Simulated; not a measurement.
# RaBr2 (CdI2 type): the equilibrium volume, part 3 of 3

At what volume is RaBr2 (CdI2 type) free of pressure? The cell was built by placing the elements on the sites of a structure type; the runs don't test whether it is the stable form.

DFT PBE, scalar-relativistic, plane waves, PAW. Earlier steps stand in the parts before.

## (6) Stepping to 59.260 Å³/atom, shape and atoms relaxed

Contents of input.yaml:

```yaml
crystal:
  lattice:
    - [5.1286076267, 0.0, 0.0]
    - [-2.5643038134, 4.4415044908, 0.0]
    - [0.0, 0.0, 7.8046743942]
  atoms:
    - { symbol: Ra, position: [0.0, 0.0, 0.0] }
    - { symbol: Br, position: [0.3333333333, 0.6666666667, 0.197176417] }
    - { symbol: Br, position: [0.6666666667, 0.3333333333, 0.802823583] }
basis:
  ecutwfc: 600
  ecutrho_ratio: 5
kpoints:
  mp_grid: { grid: [6, 6, 4] }
hamiltonian:
  xc: pbe
scf:
  occupations: { method: gaussian, width: 0.05 }
output:
  forces: true
  stress: true
  eigenvalues: true
relax:
  f_tol: 0.01
  max_steps: 40
  cell: { stress_tol: 0.1, fix: [volume] }
```

The program printed:

```text
Warning: RAYON_NUM_THREADS=2 ignored (pool sized by the plan → 2); use --threads N
Engine: dft, x86_64-unknown-linux-gnu
Pseudopotentials: kind: paw
Pseudopotential: Ra, paw, valence charge 20, recommended cutoff 540 eV (normal), Ra.paw
Pseudopotential: Br, paw, valence charge 7, recommended cutoff 420 eV (normal), Br.paw
Functional definition: PBE
  parameter kappa = 0.804
  parameter beta = 0.06672455060314922
  exchange = pbe_x(kappa = kappa, mu = beta*pi^2/3)
  correlation = pbe_c(beta = beta)
Crystal: 3 atoms, lattice volume = 177.781 Å³
Basis set: ecut = 600 eV, 5953 PW (Γ), exchange–correlation on 96×96×144 points (8 copies of the dense FFT grid, shifted against one another)
Bands: 21, of which v1, the nominal top of the filled ones, is band 17 counted from 1 (16 counted from 0)
Symmetry: 12 space group operations
Space group: P-3m1 (ITA 164), of the structure as read, at distance tolerance 5.6e-5 Å
k-points: 24 of 144
Non-local potential: Ra, projectors of the file, l = 0: 3, l = 1: 3, l = 2: 3, l = 3: 3
Non-local potential: Br, projectors of the file, l = 0: 2, l = 1: 2, l = 2: 2
PAW form: soft (Blöchl's): semilocal exchange-correlation on the pseudo side does not see the compensation charge
PAW one-centre angular grid: Ra, 590 points (default); XC on 64 Gauss nodes
PAW one-centre angular grid: Br, 110 points (default); XC on 64 Gauss nodes
Initial density: superposition of atomic densities (chi_scale 0.1, normalization cell, long waves kept (reshape's long-wave potential 0.10 eV rms))
Initial wavefunctions: pseudopotential atomic-orbital guess
Functional: x = pbe(κ = 0.804, μ = 0.2195149727645171), c = pbe(β = 0.06672455060314922)
SCF iter   1: F=—  HF=-20933.544916 eV  |F-HF|=—  |Δ(HF+E_count)|=         —  Δρ=3.61e-2  dr2=7.23e0  ethr=3.10e-3  ⟨swp⟩=11.8  Hψ=3826  notcnv=0
preconditioner: auto → Resta (q_TF=auto, 2.071 Å⁻¹)  ε∞=2.5  [insulator: Δε(μ)=3.436 eV  Ē_g=10.677 eV  σ=0.050 eV  W_gap=1.00  n_scr=22 (ndim 8)  ℏωp=13.1 eV  f_vac=0.269  D(μ)=0.00/eV (n_scr^D=0)  ε∞_Penn≈2.5]
SCF iter   2: F=—  HF=-20931.188823 eV  |F-HF|=—  |Δ(HF+E_count)|=    2.36e0  Δρ=1.13e-2  dr2=7.20e-1  ethr=3.10e-3  ⟨swp⟩=5.8  Hψ=1536  notcnv=0
SCF iter   3: F=—  HF=-20930.917614 eV  |F-HF|=—  |Δ(HF+E_count)|=   2.71e-1  Δρ=4.64e-3  dr2=8.65e-2  ethr=2.12e-3  ⟨swp⟩=5.0  Hψ=1092  notcnv=0  defer=1
SCF iter   4: F=—  HF=-20930.903250 eV  |F-HF|=—  |Δ(HF+E_count)|=   1.44e-2  Δρ=1.24e-3  dr2=3.72e-3  ethr=2.55e-4  ⟨swp⟩=4.8  Hψ=1152  notcnv=0  defer=1
SCF iter   5: F=—  HF=-20930.905887 eV  |F-HF|=—  |Δ(HF+E_count)|=   2.64e-3  Δρ=3.29e-4  dr2=2.82e-4  ethr=1.09e-5  ⟨swp⟩=2.6  Hψ=904  notcnv=0
SCF iter   6: F=—  HF=-20930.906212 eV  |F-HF|=—  |Δ(HF+E_count)|=   3.25e-4  Δρ=6.00e-5  dr2=6.71e-6  ethr=8.28e-7  ⟨swp⟩=2.0  Hψ=891  notcnv=0
SCF iter   7: F=—  HF=-20930.906315 eV  |F-HF|=—  |Δ(HF+E_count)|=   1.03e-4  Δρ=7.50e-6  dr2=1.49e-7  ethr=1.97e-8  ⟨swp⟩=2.0  Hψ=753  notcnv=0
SCF iter   8: F=-20930.906316 eV  HF=-20930.906316 eV  |F-HF|=8.61e-9  |Δ(HF+E_count)|=   2.85e-7  Δρ=2.27e-6  dr2=1.48e-8  ethr=2.94e-10  ⟨swp⟩=11.1  Hψ=3639  notcnv=0
SCF 1 converged in 8 iterations: F = -20930.906316 eV  dr2 = 1.48e-8
relax step   1: F+E_penalty+E_count = -20930.90631565 eV  Δ(F+E_penalty+E_count) = +0.000e0 eV  max|allowed force component| = 7.215e-3 eV/Å  Δτ_max = 0.0000 Å  P = -0.001 GPa  Ω = 177.781 Å³  fix = [volume]  reactions: volume -0.001 GPa  (8 SCF iters, dr2 threshold 1.00e-7 eV, accepted)
Initial density: handed on by an earlier stage of this run
Initial wavefunctions: pseudopotential atomic-orbital guess (no wavefunctions were taken with the density)
iter 1 solved again at ethr=1.63e-6 eV; its pass at ethr=3.10e-3 eV (dr2=5.53e-4 eV) is discarded
SCF iter   1: F=—  HF=-20930.906236 eV  |F-HF|=—  |Δ(HF+E_count)|=         —  Δρ=2.90e-6  dr2=2.26e-8  ethr=1.63e-6  ⟨swp⟩=3.5  Hψ=4727  notcnv=0
eigensolver tolerance schedule: the retry pair's looser diagonalisation over-reported the residual by 24536.38 of it (diagonalisation noise at an unbounded share of the residual, at the tolerance the schedule requests for it); recorded, not acted on — ethr = c·dr2/N_el stays at c = 1.0e-1
preconditioner: auto → Resta (q_TF=auto, 2.071 Å⁻¹)  ε∞=2.3  [insulator: Δε(μ)=4.399 eV  Ē_g=11.248 eV  σ=0.050 eV  W_gap=1.00  n_scr=22 (ndim 8)  ℏωp=13.1 eV  f_vac=0.344  D(μ)=0.00/eV (n_scr^D=0)  ε∞_Penn≈2.3]
SCF iter   2: F=—  HF=-20930.906316 eV  |F-HF|=—  |Δ(HF+E_count)|=   7.98e-5  Δρ=1.16e-6  dr2=3.39e-9  ethr=6.63e-11  ⟨swp⟩=4.0  Hψ=1607  notcnv=0
SCF iter   3: F=—  HF=-20930.906316 eV  |F-HF|=—  |Δ(HF+E_count)|=   5.55e-9  Δρ=5.78e-7  dr2=1.08e-9  ethr=9.97e-12  ⟨swp⟩=2.4  Hψ=731  notcnv=0
SCF iter   4: F=-20930.906316 eV  HF=-20930.906316 eV  |F-HF|=5.82e-11  |Δ(HF+E_count)|=   3.19e-9  Δρ=1.09e-7  dr2=3.15e-11  ethr=1.00e-12  ⟨swp⟩=5.7  Hψ=2646  notcnv=0
SCF 2 converged in 4 iterations: F = -20930.906316 eV  dr2 = 3.15e-11
relax step   2: F+E_penalty+E_count = -20930.90631566 eV  Δ(F+E_penalty+E_count) = -6.767e-9 eV  max|allowed force component| = 7.231e-3 eV/Å  Δτ_max = 0.0000 Å  P = -0.001 GPa  Ω = 177.781 Å³  fix = [volume]  reactions: volume -0.001 GPa  stress off target by 2.17e-2 GPa on what of the cell is left free  SCF on the basis re-selected at this cell (its energy is not comparable with the rows above)  (4 SCF iters)
basis re-selected at this cell: Δ(F+E_penalty+E_count) = -6.767e-9 eV, ΔP = -0.000 GPa vs the last step (what re-selecting the basis moved, of the pressure what is left beyond the Pulay correction that the steps carried, after the strain that the cell walked since its last selection, with what the two solves' SCF thresholds leave and, on support functions, any second-order correction that the steps lacked; it is no measure of the basis error at this ecutwfc). This SCF's stress stands 2.17e-2 GPa from its target on what of the cell is left free (relax.cell.stress_tol is 1.00e-1 GPa) and its largest allowed force component is 7.23e-3 eV/Å (relax.f_tol is 1.00e-2 eV/Å): within both
SCF converged after 4 iterations
Free energy (F): -20930.906316 eV
Harris-Foulkes:  -20930.906316 eV  (|F-HF|=5.82e-11)
Internal energy: -20930.906316 eV  (E = F + TS)
E sigma→0 (E₀):  -20930.906316 eV
Fermi energy:    2.306061 eV
--- Per-component energies (eV) ---
  E_band       = -775.068132
  E_kinetic    = 591.777055
  E_local      = -5202.567804  (includes V_loc(G=0)·N_el)
  E_nonlocal   = 625.655766
  E_hartree    = 2028.918156
  E_xc         = -1128.090321
  E_vxc        = -402.669017  (∫ρ·V_xc dr)
  E_paw        = -15921.569630  (= ΣΔE_a)
  E_vpaw       = -445.100702  (= ΣTr[D̂ρ^β])
  E_aug_tail   = 0.000226  (compensation charges beyond the density's cutoff)
  E_ewald      = -1925.029764
  E_smearing   = -0.000000  (= −TS)
  E_closure    = 0.000000  (closes the sum)
  Σ components = -20930.906316   (vs F -20930.906316, Δ=0.00e0)
--- Forces (eV/Å), atoms counted from 1 ---
  atom   1  Ra     0.00000000    -0.00000000     0.00000000
  atom   2  Br     0.00000000    -0.00000000     0.00723076
  atom   3  Br    -0.00000000     0.00000000    -0.00723076
  max |Σ_I F_I| component: 2.89e-19 eV/Å
--- Stress (GPa, compression-positive) ---
        0.010080       0.000000       0.000000
        0.000000       0.010080       0.000000
        0.000000       0.000000      -0.022485
  P = ⅓ Tr σ = -0.0008 GPa (-0.008 kbar)
--- Band table (eV; the first three rows and the last of 24) ---
  k-point 0: bands = ["-61.3219", "-61.3135", "-61.3135", "-61.2938", "-61.2938", "-27.2801", "-12.2221", "-12.2157", "-8.9854", "-8.9854", "-8.8701", "-0.8718", "-0.7993", "-0.7993", "-0.0216", "-0.0216", "0.0824", "4.5051", "6.1614", "6.1614", "7.0068"]
  k-point 1: bands = ["-61.3219", "-61.3135", "-61.3135", "-61.2938", "-61.2938", "-27.2801", "-12.2245", "-12.2133", "-8.9853", "-8.9853", "-8.8702", "-0.8295", "-0.7962", "-0.7962", "-0.0265", "-0.0265", "0.0088", "4.7544", "6.1439", "6.1439", "6.7554"]
  k-point 2: bands = ["-61.3219", "-61.3135", "-61.3135", "-61.2938", "-61.2938", "-27.2801", "-12.2262", "-12.2117", "-8.9853", "-8.9853", "-8.8703", "-0.7931", "-0.7931", "-0.7797", "-0.0711", "-0.0314", "-0.0314", "5.1308", "6.1269", "6.1269", "6.2672"]
  k-point 23: bands = ["-61.3219", "-61.3135", "-61.3135", "-61.2938", "-61.2938", "-27.2737", "-12.2642", "-12.2642", "-9.1031", "-8.9230", "-8.9230", "-0.8704", "-0.4859", "-0.4859", "-0.1498", "-0.1498", "-0.0874", "6.2847", "6.4219", "6.4219", "7.6986"]
--- Relaxed structure (1 steps of the walk, 1 accepted, 1 SCFs on fresh bases) ---
  F+E_penalty+E_count = -20930.90631566 eV   max|allowed force component| = 7.231e-3 eV/Å   (the final SCF, on the basis selected at the relaxed cell)
  cell:  # Å, volume = 177.7806 Å³
    - [5.128607626720312, 2.8867619199230443e-11, 0.0]
    - [-2.564303813385156, 4.441504490767976, 0.0]
    - [0.0, 0.0, 7.8046743942]
  atoms:
    - { symbol: Ra, position: [0.0, 0.0, 0.0] }
    - { symbol: Br, position: [0.3333333333333333, 0.6666666666666665, 0.19717641699999996] }
    - { symbol: Br, position: [0.6666666666666665, 0.33333333333333326, 0.8028235829999999] }
```

Run time: 65 s. Hardware: 2 threads of an x86-64 CPU, shared host; peak memory 0.83 GiB.

Step by step:

```
step  energy from step 1 (meV/atom)  largest force component (eV/Å)  pressure (GPa)  volume (Å³/atom)
   1                            0.0                           0.007            0.00            59.260
   2                            0.0                           0.007            0.00            59.260
```

Step 1 is the start. Step 2 repeats the geometry before it on a plane-wave basis chosen anew for the final cell, which leaves the energy as it was. The run keeps the 12 symmetry operations that it found, so it can't reach a distortion that breaks them.

This gives: volume 59.260 Å³/atom, pressure 0.00 GPa, mesh gap 4.40 eV.

## (7) Pressure against volume so far

```
step  level   mesh       relaxed  volume (Å³/atom)  pressure (GPa)
   2    PBE  4×4×4       nothing            59.261           -2.16
   3    PBE  4×4×4  shape, atoms            59.261            0.12
   4    PBE  4×4×4  shape, atoms            59.498           -0.06
   5    PBE  6×6×4  shape, atoms            59.498           -0.06
   6    PBE  6×6×4  shape, atoms            59.260            0.00
```

## (8) What came out

The summary covers parts 1 to 3.

| quantity | value |
| --- | --- |
| volume | 59.260 Å³/atom |
| pressure | 0.00 GPa |
| conventional cell | a = 5.129 Å, b = 5.129 Å, c = 7.805 Å, α = 90.00°, β = 90.00°, γ = 120.00° |
| gap on the mesh | 4.40 eV |

The last run holds the volume at 59.26 Å³/atom, where the pressure is zero within 0.01 GPa. Relaxing shape and atoms at fixed volume gained 139 meV/atom in step 3. Spin–orbit coupling is left out, though the cell holds Ra; in elements this heavy it can shift levels and gaps by tenths of an eV. No dispersion term is included, so distances between weakly bound layers or units are the least certain numbers.

The gaps are Kohn-Sham values of a semilocal functional, not quasiparticle or optical gaps. Such gaps usually fall short of the measured ones.
